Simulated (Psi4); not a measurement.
**BrClHInO (SMILES [OH][In]([Cl])[Br]): B3LYP/def2-TZVP (density fitting, core potential, sweep point 2)**

We compute energy and forces of BrClHInO. Input form: a Python script.

The results are computed with Psi4 1.11.

**1. The system as given**

BrClHInO has 5 atoms, charge 0, and is taken as a singlet. SMILES: `[OH][In]([Cl])[Br]`. Geometry: relaxed at PBE0-D4/def2-TZVP.

Bond lengths: O1–In2 1.962 Å, In2–Cl3 2.310 Å, In2–Br4 2.427 Å, O1–H5 0.962 Å. Angles: O1–In2–Cl3 118.2°, O1–In2–Br4 120.5°, Cl3–In2–Br4 121.3°, In2–O1–H5 111.6°.

**2. Energy and gradient at B3LYP/def2-TZVP (density fitting, core potential, sweep point 2)**

The input, run.py:

```python
import psi4

psi4.set_memory('1600 MB')
psi4.set_num_threads(1)
psi4.core.set_output_file('output.dat', False)

m = psi4.geometry("""
0 1
O     -0.257200     1.542400     0.012700
In    -0.101800    -0.408900    -0.122800
Cl     1.719700    -1.431600     0.864100
Br    -1.787800    -1.699000    -1.298800
H      0.477100     1.923400     0.503400
symmetry c1
""")

psi4.set_options({
    'basis': 'def2-TZVP',
    'scf_type': 'df',
    'guess': 'core',
})

energy_value, wavefunction = psi4.gradient('b3lyp', molecule=m, return_wfn=True)
print('gradient / Eh bohr^-1')
print(energy_value.np.round(6))
print(f'energy = {wavefunction.energy():.10f} Eh')
for k, v in sorted(psi4.core.scalar_variables().items()):
    print(f'{k:45s} {v:18.10f}')
```

Launch:

```console
$ python run.py
```

output.dat:

```text
gradient() will perform analytic gradient computation.

   => Loading Basis Set <=

    Name: DEF2-TZVP
    Role: ORBITAL
    Keyword: BASIS

    !!!  WARNING: ECP capability is in beta. Please check occupations closely.  !!!

         ---------------------------------------------------------
                                   SCF
                              RKS Reference
                        1 Threads,   1525 MiB Core
         ---------------------------------------------------------

  ==> Geometry <==

    Molecular point group: c1
    Full point group: C1

    Geometry (in Angstrom), charge = 0, multiplicity = 1:

       Center              X                  Y                   Z               Mass
    ------------   -----------------  -----------------  -----------------  -----------------
         O            0.134528913296     2.374474881018     0.361294106169    15.994914619570
         IN           0.289928913296     0.423174881018     0.225794106169   114.903878776000
         CL           2.111428913296    -0.599525118982     1.212694106169    34.968852682000
         BR          -1.396071086704    -0.866925118982    -0.950205893831    78.918337600000
         H            0.868828913296     2.755474881018     0.851994106169     1.007825032230

  Running in c1 symmetry.

  Rotational constants: A =      0.10566  B =      0.03494  C =      0.02626 [cm^-1]
  Rotational constants: A =   3167.50512  B =   1047.38348  C =    787.11275 [MHz]
  Nuclear repulsion =  437.382673311308338

  Charge       = 0
  Multiplicity = 1
  Electrons    = 82
  Nalpha       = 41
  Nbeta        = 41

  ==> Algorithm <==

  SCF Algorithm Type is DF.
  DIIS enabled.
  MOM disabled.
  Fractional occupation disabled.
  Guess Type is CORE.
  Energy threshold   = 1.00e-08
  Density threshold  = 1.00e-08
  Integral threshold = 1.00e-12

  ==> Primary Basis <==

[... 119 lines left out ...]
                           Total Energy        Delta E     RMS |[F,P]|
[... 3 lines left out ...]
   @DF-RKS iter   3: -3284.64161481274050   -5.64910e+02   2.75721e-02 ADIIS/DIIS
[... 2 lines left out ...]
   @DF-RKS iter   6: -3298.74678278239844    6.84986e-01   1.10784e-02 ADIIS/DIIS
[... 2 lines left out ...]
   @DF-RKS iter   9: -3300.59427175325118   -5.59562e-02   5.02282e-04 ADIIS/DIIS
[... 2 lines left out ...]
   @DF-RKS iter  12: -3300.59789522187248   -1.30491e-05   7.09090e-06 DIIS
[... 2 lines left out ...]
   @DF-RKS iter  15: -3300.59789591129083   -1.46929e-09   6.43739e-08 DIIS
[... 2 lines left out ...]
  Energy and wave function converged.
[... 35 lines left out ...]
    Nuclear Repulsion Energy =            437.3826733113083378
[... 2 lines left out ...]
    DFT Exchange-Correlation Energy =    -117.1650204492690932
[... 2 lines left out ...]
    Total Energy =                      -3300.5978959113426754
[... 16 lines left out ...]
 Dipole Z            :          8.0144808           -7.8563158            0.1581649
[... 37 lines left out ...]
  Core potential: DEF2-TZVP
    Number of shells: 4
    Number of ECP primitives: 18
    Number of ECP core electrons: 28
    Max angular momentum: 3

  ==> DFJKGrad: Density-Fitted SCF Gradients <==

    Gradient:                    1
    J tasked:                  Yes
    K tasked:                  Yes
    wK tasked:                  No
    Integrals threads:           1
    Memory [MiB]:             1144
    Schwarz Cutoff:          1E-12
    Fitting Condition:       1E-10

   => Auxiliary Basis Set <=

  Basis Set: (DEF2-TZVP AUX)
    Blend: DEF2-UNIVERSAL-JKFIT
    Number of shells: 175
    Number of basis functions: 707
    Number of Cartesian functions: 948
    Spherical Harmonics?: true
    Max angular momentum: 5

  ==> DFT Potential <==

   => LibXC <=

    Version 7.1.2

   => Composite Functional: B3LYP <=

    B3LYP Hyb-GGA Exchange-Correlation Functional

    Deriv               =              1
    GGA                 =           TRUE
    Meta                =          FALSE

    Exchange Hybrid     =           TRUE
    MP2 Hybrid          =          FALSE

   => Exchange Functionals <=

    0.0800   Slater exchange
    0.7200         Becke 88

   => Exact (HF) Exchange <=

    0.2000               HF

   => Correlation Functionals <=

    0.1900   Vosko, Wilk & Nusair (VWN5_RPA)
    0.8100   Lee, Yang & Parr

   => LibXC Density Thresholds  <==

    XC_HYB_GGA_XC_B3LYP:  1.00E-15

   => Molecular Quadrature <=

    Radial Scheme          =       TREUTLER
    Pruning Scheme         =           NONE
    Nuclear Scheme         =       TREUTLER

    Blocking Scheme        =         OCTREE
    BS radius alpha        =              1
    Pruning alpha          =              1
    Radial Points          =             75
    Spherical Points       =            302
    Total Points           =         108889
    Total Blocks           =            912
    Max Points             =            256
    Max Functions          =            156
    Weights Tolerance      =       1.00E-15

  -Total Gradient:
     Atom            X                  Y                   Z
    ------   -----------------  -----------------  -----------------
       1        0.002507051930    -0.005512231448     0.000881088615
       2        0.000484081314     0.000975361839     0.000398130055
       3       -0.005998911725     0.003267413749    -0.003258694823
       4        0.004582417133     0.003342724361     0.003181316629
       5       -0.001986949178    -0.001701541241    -0.001408925288

	total time  =          4 seconds =       0.07 minutes
```

Standard output:

```text
gradient / Eh bohr^-1
[[ 0.002507 -0.005512  0.000881]
 [ 0.000484  0.000975  0.000398]
 [-0.005999  0.003267 -0.003259]
 [ 0.004582  0.003343  0.003181]
 [-0.001987 -0.001702 -0.001409]]
energy = -3300.5978959113 Eh
CURRENT ENERGY                                  -3300.5978959113
CURRENT REFERENCE ENERGY                        -3300.5978959113
DD SOLVATION ENERGY                                 0.0000000000
DFT FUNCTIONAL TOTAL ENERGY                     -3300.5978959113
DFT TOTAL ENERGY                                -3300.5978959113
DFT VV10 ENERGY                                     0.0000000000
DFT XC ENERGY                                    -117.1650204493
GRID ELECTRONS ALPHA                               41.0000078054
GRID ELECTRONS BETA                                41.0000078054
GRID ELECTRONS TOTAL                               82.0000156108
NUCLEAR REPULSION ENERGY                          437.3826733113
ONE-ELECTRON ENERGY                             -5529.9668920109
PCM POLARIZATION ENERGY                             0.0000000000
PE ENERGY                                           0.0000000000
SCF ITERATION ENERGY                            -3300.5978959113
SCF ITERATIONS                                     17.0000000000
SCF TOTAL ENERGY                                -3300.5978959113
TWO-ELECTRON ENERGY                              1909.1513432375
XC GRID RADIAL POINTS                              75.0000000000
XC GRID SPHERICAL POINTS                          302.0000000000
XC GRID TOTAL POINTS                           108889.0000000000
```

Run time: 14 s. Hardware: 1 thread of Intel Xeon 6975P-C (Granite Rapids), shared host; peak memory 0.74 GiB.

**3. Results**

At B3LYP/def2-TZVP (density fitting, core potential, sweep point 2):

| quantity | value |
| --- | --- |
| total energy | -3300.59790 Eh |
| dipole moment | 0.96 D |
| HOMO energy | -8.53 eV |
| LUMO energy | -2.91 eV |
| HOMO–LUMO gap | 5.62 eV |
| largest force on an atom | 0.389 eV/Å |

In words: The largest force is 0.39 eV/Å: the shape isn't a stationary point for this species at this level.
